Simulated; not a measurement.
# InTe2: a trial structure relaxed

Where does InTe2 go from the start given, anatase type (I4_1/amd, No. 141)?

Computed with an electronic-structure code (DFT PBE, scalar-relativistic, plane waves, PAW, unless a step's input says otherwise).

## (1) The starting structure

Symmetry: I4_1/amd, No. 141, tetragonal system. The conventional cell has a = 5.309 Å, b = 5.309 Å, c = 13.345 Å, α = 90.00°, β = 90.00°, γ = 90.00°. Around In (site symmetry -4m2) lie 6 Te at 2.72 to 2.76 Å. Te (site symmetry 2mm) is surrounded by 3 In at 2.72 to 2.76 Å.

Structure file:

```cif
data_structure
_symmetry_space_group_name_H-M 'I4_1/amd:1'
_symmetry_Int_Tables_number 141
_cell_length_a 5.3092
_cell_length_b 5.3092
_cell_length_c 13.3452
_cell_angle_alpha 90.000
_cell_angle_beta 90.000
_cell_angle_gamma 90.000
_cell_volume 376.17
loop_
_atom_site_label
_atom_site_type_symbol
_atom_site_symmetry_multiplicity
_atom_site_Wyckoff_symbol
_atom_site_fract_x
_atom_site_fract_y
_atom_site_fract_z
_atom_site_occupancy
In1 In 4 a 0.00000 0.00000 0.00000 1
Te1 Te 8 e 0.00000 0.00000 0.20660 1
```

## (2) A first look at the start

Input file input.yaml:

```yaml
crystal:
  lattice:
    - [-2.6545900891, 2.6545900891, 6.6725944802]
    - [2.6545900891, -2.6545900891, 6.6725944802]
    - [2.6545900891, 2.6545900891, -6.6725944802]
  atoms:
    - { symbol: In, position: [0.0, 0.0, 0.0] }
    - { symbol: In, position: [0.75, 0.25, 0.5] }
    - { symbol: Te, position: [0.2066, 0.2066, 0.0] }
    - { symbol: Te, position: [0.9566, 0.4566, 0.5] }
    - { symbol: Te, position: [0.5434, 0.0434, 0.5] }
    - { symbol: Te, position: [0.7934, 0.7934, 0.0] }
basis:
  ecutwfc: 420
kpoints:
  mp_grid: { grid: [6, 6, 6] }
hamiltonian:
  xc: pbe
scf:
  occupations: { method: gaussian, width: 0.1 }
  lower_state_search: "off"
output:
  forces: true
  stress: true
  eigenvalues: true
```

The log of the run, cut to the lines that bear on the results:

```text
Warning: RAYON_NUM_THREADS=1 ignored (pool sized by the plan → 1); use --threads N
[...]
Pseudopotentials: kind: paw
Pseudopotential: In, paw, valence charge 13, recommended cutoff 420 eV (normal), In.paw
Pseudopotential: Te, paw, valence charge 16, recommended cutoff 420 eV (normal), Te.paw
Functional definition: PBE
[...]
Crystal: 6 atoms, lattice volume = 188.083 Å³
Basis set: ecut = 420 eV, 3655 PW (Γ), FFT grids on a1+a3, a2+a3, a3, exchange–correlation on 72×72×108 points (8 copies of the dense FFT grid, shifted against one another)
Bands: 54, of which v1, the nominal top of the filled ones, is band 45 counted from 1 (44 counted from 0)
Symmetry: 16 space group operations
[...]
SCF converged after 6 iterations
Free energy (F): -39112.798092 eV
[...]
E sigma→0 (E₀):  -39112.786625 eV
Entropy (-TS):   -0.022934 eV (-3.822 meV/atom)
Fermi energy:    8.516965 eV
[...]
--- Forces (eV/Å), atoms counted from 1 ---
  atom   1  In     0.00000000     0.00000000     0.00000000
  atom   2  In     0.00000000     0.00000000     0.00000000
  atom   3  Te     0.00000000     0.00000000     0.75229998
  atom   4  Te     0.00000000    -0.00000000     0.75229998
  atom   5  Te     0.00000000     0.00000000    -0.75229998
  atom   6  Te     0.00000000    -0.00000000    -0.75229998
[...]
--- Stress (GPa, compression-positive) ---
       15.469586       0.000000       0.000000
        0.000000      15.469586       0.000000
        0.000000       0.000000      13.548950
  P = ⅓ Tr σ = 14.8294 GPa (148.294 kbar)
--- Band table (eV; the first three rows and the last of 30) ---
[...]
```

It took 20 s on 1 thread of an Arm CPU, shared host; peak memory 0.54 GiB.

From the probe: pressure 14.8 GPa, largest force 0.75 eV/Å, gap on this mesh none (metal). With stress or forces this large, a rough relaxation on a coarse mesh goes ahead of the careful one.

[end of part 1 of 3]
